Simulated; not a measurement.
# CoC32, 33 atoms: a single-point run on a GPU

Wanted: the ground state of CoC32 in a cell of 33 atoms at the typed geometry; the run's time is noted too.

Program: development build. Level of theory: DFT, PBE, PAW hard, scalar-relativistic. These are calculated values, not measurements.

## 1. Starting point

It holds 32 C, 1 Co; a = 9.840 Å, b = 9.840 Å, c = 15.000 Å, α = 90.00°, β = 90.00°, γ = 120.00°; 38.12 Å³ an atom; space group P6mm.

## 2. The run

Contents of input.yaml:

```yaml
crystal:
  lattice:
    - [9.84, 0, 0]
    - [-4.92, 8.52168997, 0]
    - [0, 0, 15.0]
  atoms:
    - { symbol: C, position: [0.08333333, 0.16666667, 0.5] }
    - { symbol: C, position: [0.08333333, 0.41666667, 0.5] }
    - { symbol: C, position: [0.08333333, 0.66666667, 0.5] }
    - { symbol: C, position: [0.08333333, 0.91666667, 0.5] }
    - { symbol: C, position: [0.33333333, 0.16666667, 0.5] }
    - { symbol: C, position: [0.33333333, 0.41666667, 0.5] }
    - { symbol: C, position: [0.33333333, 0.66666667, 0.5] }
    - { symbol: C, position: [0.33333333, 0.91666667, 0.5] }
    - { symbol: C, position: [0.58333333, 0.16666667, 0.5] }
    - { symbol: C, position: [0.58333333, 0.41666667, 0.5] }
    - { symbol: C, position: [0.58333333, 0.66666667, 0.5] }
    - { symbol: C, position: [0.58333333, 0.91666667, 0.5] }
    - { symbol: C, position: [0.83333333, 0.16666667, 0.5] }
    - { symbol: C, position: [0.83333333, 0.41666667, 0.5] }
    - { symbol: C, position: [0.83333333, 0.66666667, 0.5] }
    - { symbol: C, position: [0.83333333, 0.91666667, 0.5] }
    - { symbol: C, position: [0.16666667, 0.08333333, 0.5] }
    - { symbol: C, position: [0.16666667, 0.33333333, 0.5] }
    - { symbol: C, position: [0.16666667, 0.58333333, 0.5] }
    - { symbol: C, position: [0.16666667, 0.83333333, 0.5] }
    - { symbol: C, position: [0.41666667, 0.08333333, 0.5] }
    - { symbol: C, position: [0.41666667, 0.33333333, 0.5] }
    - { symbol: C, position: [0.41666667, 0.58333333, 0.5] }
    - { symbol: C, position: [0.41666667, 0.83333333, 0.5] }
    - { symbol: C, position: [0.66666667, 0.08333333, 0.5] }
    - { symbol: C, position: [0.66666667, 0.33333333, 0.5] }
    - { symbol: C, position: [0.66666667, 0.58333333, 0.5] }
    - { symbol: C, position: [0.66666667, 0.83333333, 0.5] }
    - { symbol: C, position: [0.91666667, 0.08333333, 0.5] }
    - { symbol: C, position: [0.91666667, 0.33333333, 0.5] }
    - { symbol: C, position: [0.91666667, 0.58333333, 0.5] }
    - { symbol: C, position: [0.91666667, 0.83333333, 0.5] }
    - { symbol: Co, position: [0.5, 0.5, 0.6], spin: 2.0 }
kpoints:
  mp_grid: { grid: [1, 1, 1], shift: [0, 0, 0] }
hamiltonian:
  xc: pbe
  pseudopotentials: { kind: paw }
magnetization:
  spin_polarized: true
scf:
  occupations: { method: fermi_dirac, width: "0.05 eV" }
  lower_state_search: standard
output:
  dos: { projected: true }
```

Command:

```bash
> dft run input.yaml --threads 8 --max-ram=48GiB --events-out ev
```

The file ev holds the program's event stream: a line an event, wall_s in seconds from launch. This is an excerpt: events on set-up of hardware, phases and memory, routine notices, empty fields, the tables of k points, levels and occupations and some bookkeeping fields are left out, and numbers are rounded. The stream was stored slimmed: long arrays are kept only as their count, sum of squares and largest size, and of events that repeat many times not all were kept.

ev:

```text
{"event":"step_started","wall_s":0.029,"data":{"kind":"scf"}}
{"event":"scf_started","wall_s":0.576,"data":{"index":0,"role":"production"}}
{"event":"scf_iter","wall_s":2.139,"data":{"iter":1,"output_side_evaluated":false,"harris_foulkes_ev":-13173.95,"e_count_term_ev":0.0,"delta":0.03228,"dr2_ev":52.017771,"dr2_mag_ev":0.26366,"dr2_mag_gated":true,"dr2_onsite_ev":2.20052,"dr2_onsite_gated":true,"dr2_pauli_tau_gated":false,"ethr_ev":0.03602,"mixer_reset":true,"mag_mub":1.145136,"minority_exchange_residual_ev":0.0,"beta_mag":0.3,"m_abs_mub":1.97863}}
{"event":"scf_iter","wall_s":2.425,"data":{"iter":2,"output_side_evaluated":false,"harris_foulkes_ev":-13158.816606,"e_count_term_ev":0.0,"abs_delta_harris_foulkes_plus_count_term_ev":15.133393,"delta":0.02187,"dr2_ev":19.794468,"dr2_mag_ev":0.333644,"dr2_mag_gated":true,"dr2_onsite_ev":1.08115,"dr2_onsite_gated":true,"dr2_pauli_tau_gated":false,"band_drift_ev":2.049267,"ethr_ev":0.03587,"mixer_reset":false,"mag_mub":1.058729,"minority_exchange_residual_ev":0.0,"beta_mag":0.538327,"m_abs_mub":1.650395}}
{"event":"scf_iter","wall_s":3.250,"data":{"iter":3,"output_side_evaluated":false,"harris_foulkes_ev":-13153.012721,"e_count_term_ev":0.0,"abs_delta_harris_foulkes_plus_count_term_ev":5.803885,"delta":0.007128,"dr2_ev":0.855624,"dr2_mag_ev":0.09732,"dr2_mag_gated":true,"dr2_onsite_ev":0.293913,"dr2_onsite_gated":true,"dr2_pauli_tau_gated":false,"band_drift_ev":5.404076,"ethr_ev":0.0005829,"mixer_reset":false,"mag_mub":1.154596,"minority_exchange_residual_ev":5.079e-09,"beta_mag":0.588156,"m_abs_mub":1.376678,"period2_ratio":1.718242}}
{"event":"scf_iter","wall_s":3.589,"data":{"iter":4,"output_side_evaluated":false,"harris_foulkes_ev":-13152.613034,"e_count_term_ev":0.0,"abs_delta_harris_foulkes_plus_count_term_ev":0.399687,"delta":0.002522,"dr2_ev":0.132793,"dr2_mag_ev":0.01344,"dr2_mag_gated":true,"dr2_onsite_ev":0.05732,"dr2_onsite_gated":true,"dr2_pauli_tau_gated":false,"band_drift_ev":0.674627,"ethr_ev":0.0005829,"mixer_reset":false,"mag_mub":1.01547,"minority_exchange_residual_ev":0.0,"beta_mag":0.561688,"m_abs_mub":1.325219,"period2_ratio":0.861025}}
{"event":"scf_iter","wall_s":3.980,"data":{"iter":5,"output_side_evaluated":false,"harris_foulkes_ev":-13152.665436,"e_count_term_ev":0.0,"abs_delta_harris_foulkes_plus_count_term_ev":0.0524,"delta":0.00119,"dr2_ev":0.01393,"dr2_mag_ev":0.007608,"dr2_mag_gated":true,"dr2_onsite_ev":0.00879,"dr2_onsite_gated":true,"dr2_pauli_tau_gated":false,"band_drift_ev":0.625061,"ethr_ev":9.158e-05,"mixer_reset":false,"mag_mub":1.004012,"minority_exchange_residual_ev":0.0,"beta_mag":0.688092,"m_abs_mub":1.271897,"period2_ratio":0.844361}}
{"event":"scf_iter","wall_s":4.350,"data":{"iter":6,"output_side_evaluated":false,"harris_foulkes_ev":-13152.675854,"e_count_term_ev":0.0,"abs_delta_harris_foulkes_plus_count_term_ev":0.01042,"delta":0.0003677,"dr2_ev":0.002583,"dr2_mag_ev":0.0005999,"dr2_mag_gated":true,"dr2_onsite_ev":0.001938,"dr2_onsite_gated":true,"dr2_pauli_tau_gated":false,"band_drift_ev":0.336379,"ethr_ev":9.604e-06,"mixer_reset":false,"mag_mub":1.000651,"minority_exchange_residual_ev":0.0,"beta_mag":0.748939,"m_abs_mub":1.247999,"period2_ratio":1.43851}}
{"event":"scf_iter","wall_s":4.667,"data":{"iter":7,"output_side_evaluated":false,"harris_foulkes_ev":-13152.67552,"e_count_term_ev":0.0,"abs_delta_harris_foulkes_plus_count_term_ev":0.0003341,"delta":8.591e-05,"dr2_ev":0.0005032,"dr2_mag_ev":3.319e-05,"dr2_mag_gated":true,"dr2_onsite_ev":9.013e-05,"dr2_onsite_gated":true,"dr2_pauli_tau_gated":false,"band_drift_ev":0.09235,"ethr_ev":1.782e-06,"mixer_reset":false,"mag_mub":1.00053,"minority_exchange_residual_ev":0.0,"beta_mag":0.730538,"m_abs_mub":1.237374,"period2_ratio":1.339699}}
{"event":"scf_iter","wall_s":4.958,"data":{"iter":8,"output_side_evaluated":false,"harris_foulkes_ev":-13152.675475,"e_count_term_ev":0.0,"abs_delta_harris_foulkes_plus_count_term_ev":4.531e-05,"delta":4.202e-05,"dr2_ev":0.0001591,"dr2_mag_ev":5.731e-06,"dr2_mag_gated":true,"dr2_onsite_ev":4.225e-06,"dr2_onsite_gated":true,"dr2_pauli_tau_gated":false,"band_drift_ev":0.02579,"ethr_ev":3.471e-07,"mixer_reset":false,"mag_mub":1.000556,"minority_exchange_residual_ev":0.0,"beta_mag":0.628035,"m_abs_mub":1.23509,"period2_ratio":0.971375}}
{"event":"scf_iter","wall_s":5.221,"data":{"iter":9,"output_side_evaluated":false,"harris_foulkes_ev":-13152.675441,"e_count_term_ev":0.0,"abs_delta_harris_foulkes_plus_count_term_ev":3.36e-05,"delta":1.493e-05,"dr2_ev":2.742e-06,"dr2_mag_ev":1.708e-06,"dr2_mag_gated":true,"dr2_onsite_ev":8.116e-07,"dr2_onsite_gated":true,"dr2_pauli_tau_gated":false,"band_drift_ev":0.00361,"ethr_ev":1.097e-07,"mixer_reset":false,"mag_mub":1.000569,"minority_exchange_residual_ev":0.0,"beta_mag":0.730525,"m_abs_mub":1.234726,"period2_ratio":0.697879}}
{"event":"scf_iter","wall_s":5.596,"data":{"iter":10,"output_side_evaluated":false,"harris_foulkes_ev":-13152.675443,"e_count_term_ev":0.0,"abs_delta_harris_foulkes_plus_count_term_ev":1.447e-06,"delta":8.453e-06,"dr2_ev":1.003e-06,"dr2_mag_ev":3.834e-07,"dr2_mag_gated":true,"dr2_onsite_ev":9.285e-07,"dr2_onsite_gated":true,"dr2_pauli_tau_gated":false,"band_drift_ev":0.001401,"ethr_ev":1.891e-09,"mixer_reset":false,"mag_mub":1.000568,"minority_exchange_residual_ev":0.0,"beta_mag":0.757943,"m_abs_mub":1.234082,"period2_ratio":1.349044}}
{"event":"scf_iter","wall_s":5.902,"data":{"iter":11,"output_side_evaluated":false,"harris_foulkes_ev":-13152.675443,"e_count_term_ev":0.0,"abs_delta_harris_foulkes_plus_count_term_ev":3.798e-08,"delta":3.786e-06,"dr2_ev":4.263e-07,"dr2_mag_ev":6.188e-08,"dr2_mag_gated":true,"dr2_onsite_ev":1.137e-07,"dr2_onsite_gated":true,"dr2_pauli_tau_gated":false,"band_drift_ev":0.0006253,"ethr_ev":6.916e-10,"mixer_reset":false,"mag_mub":1.000566,"minority_exchange_residual_ev":0.0,"beta_mag":0.722415,"m_abs_mub":1.23385,"period2_ratio":0.897503}}
{"event":"scf_iter","wall_s":6.207,"data":{"iter":12,"output_side_evaluated":false,"harris_foulkes_ev":-13152.675443,"e_count_term_ev":0.0,"abs_delta_harris_foulkes_plus_count_term_ev":4.595e-08,"delta":1.263e-06,"dr2_ev":3.43e-08,"dr2_mag_ev":6.759e-09,"dr2_mag_gated":true,"dr2_onsite_ev":9.59e-09,"dr2_onsite_gated":true,"dr2_pauli_tau_gated":false,"band_drift_ev":0.0008223,"ethr_ev":2.94e-10,"mixer_reset":false,"mag_mub":1.000566,"minority_exchange_residual_ev":0.0,"beta_mag":0.674069,"m_abs_mub":1.23378,"period2_ratio":0.913462}}
{"event":"scf_iter","wall_s":8.016,"data":{"iter":13,"free_energy_ev":-13152.675443,"output_side_evaluated":true,"harris_foulkes_ev":-13152.675443,"e_count_term_ev":0.0,"abs_delta_harris_foulkes_plus_count_term_ev":5.548e-09,"delta":8.455e-07,"dr2_ev":3.701e-08,"dr2_mag_ev":1.345e-09,"dr2_mag_gated":true,"dr2_onsite_ev":6.994e-10,"dr2_onsite_gated":true,"dr2_pauli_tau_gated":false,"band_drift_ev":0.0003557,"ethr_ev":2.366e-11,"mixer_reset":false,"mag_mub":1.000566,"minority_exchange_residual_ev":0.0,"m_abs_mub":1.233754}}
{"event":"scf_done","wall_s":8.017,"data":{"n_iterations":13,"n_hpsi":9660,"n_hpsi_bands":1863,"free_energy_ev":-13152.675443,"lagrangian_ev":-13152.675443,"components":{"e_band":-1912.353668,"e_kinetic":4025.272213,"e_local":-50900.015802,"e_nonlocal":1163.559462,"e_hartree":23138.207585,"e_xc":-1834.682315,"e_vxc":-2224.05998,"e_exx":0.0,"e_hubbard":0.0,"e_vhub":0.0,"e_paw":-4388.863154,"e_vpaw":-253.539291,"e_augmentation_tail":-0.0004115,"e_vtau":0.0,"e_constraint_dc":0.0,"e_ewald":15643.916424,"e_disp":0.0,"e_smearing":-0.06945,"e_veff_alias":1.819e-11,"e_penalty":0.0},"n_electrons":145.0,"spin_occupation_sums":[73.000283,71.999717],"spin_contamination":0.03253,"fermi_energy_ev":-0.646866,"magnetization_mub":1.000566,"absolute_magnetization_mub":1.233754,"site_moments_mub":[-0.0003775,-0.0003775,0.0001813,0.0001813,0.0003271,-0.002683,0.0003271,0.0001813,-0.0003775,-0.002683,-0.002683,-0.0003775,-6.965e-05,-0.0003775,0.0003271,-0.0003775,-0.0003775,0.0003271,-0.0003775,-6.965e-05,-0.0003775,-0.002683,-0.002683,-0.0003775,0.0001813,0.0003271,-0.002683,0.0003271,0.0001813,0.0001813,-0.0003775,-0.0003775,0.940716],"missing_band_search":"by_band_table","greatest_one_centre_occupation":{"electrons":0.983862,"limit":2.0,"site":32,"element":"Co","l":0},"post_processed":false,"stopped_at_budget":false,"ns_held":false,"mixing_algorithm":"MSR1","dielectric_reading":{"verdict":"not_negative","readings":[{"re":0.798796,"abs_im":0.0,"n_memories":7},{"re":0.757617,"abs_im":0.0,"n_memories":7},{"re":0.738797,"abs_im":0.0,"n_memories":7},{"re":0.693414,"abs_im":0.0,"n_memories":7}],"read_at":"this_close"}}}
{"event":"finished","wall_s":18.613,"data":{"n_iterations":13,"converged":true,"free_energy_ev":-13152.675443,"memory":{"peak_rss_gib":2.32666}}}
{"event":"device_alloc_peak","wall_s":18.829,"data":{"alloc_peak_gib":[4.973509]}}
{"event":"step_finished","wall_s":18.829,"data":{"kind":"scf"}}
```

Wall time 20 s (1 × NVIDIA GB300 with 8 threads of Arm Neoverse V2 (Grace), shared host); peak host memory 2.3 GiB. GPU memory at its peak: 5 GiB.

## 3. Derived from the events

Residual in the first SCF:

(pass, log10 dr2): (1, 1.7), (2, 1.3), (3, -0.1), (4, -0.9), (5, -1.9), (6, -2.6), (7, -3.3), (8, -3.8), (9, -5.6), (10, -6.0), (11, -6.4), (12, -7.5), (13, -7.4)

Time by stage:

| stage | seconds | share (%) |
| --- | --- | --- |
| start-up | 0.58 | 3 |
| first SCF | 7.4 | 40 |
| all after it | 11 | 57 |

## 4. Outcome

```
                        quantity                                                                           value
  time per pass of the first SCF                                                                          0.57 s
                     free energy                                              -13152.6754 eV (-398.5659 eV/atom)
            electrons solved for                                                                             145
               SCF passes in all                                                                              13
total and absolute magnetisation                                                                   1.00, 1.23 μB
                    site moments                                                   C -0.00 to +0.00, Co +0.94 μB
                       wall time  20 s (1 × NVIDIA GB300 with 8 threads of Arm Neoverse V2 (Grace), shared host)
```

The largest share of the engine's clock (57 %) was the work after the first SCF. Another start could end lower. With one magnetic atom in the cell no antiparallel order can form.
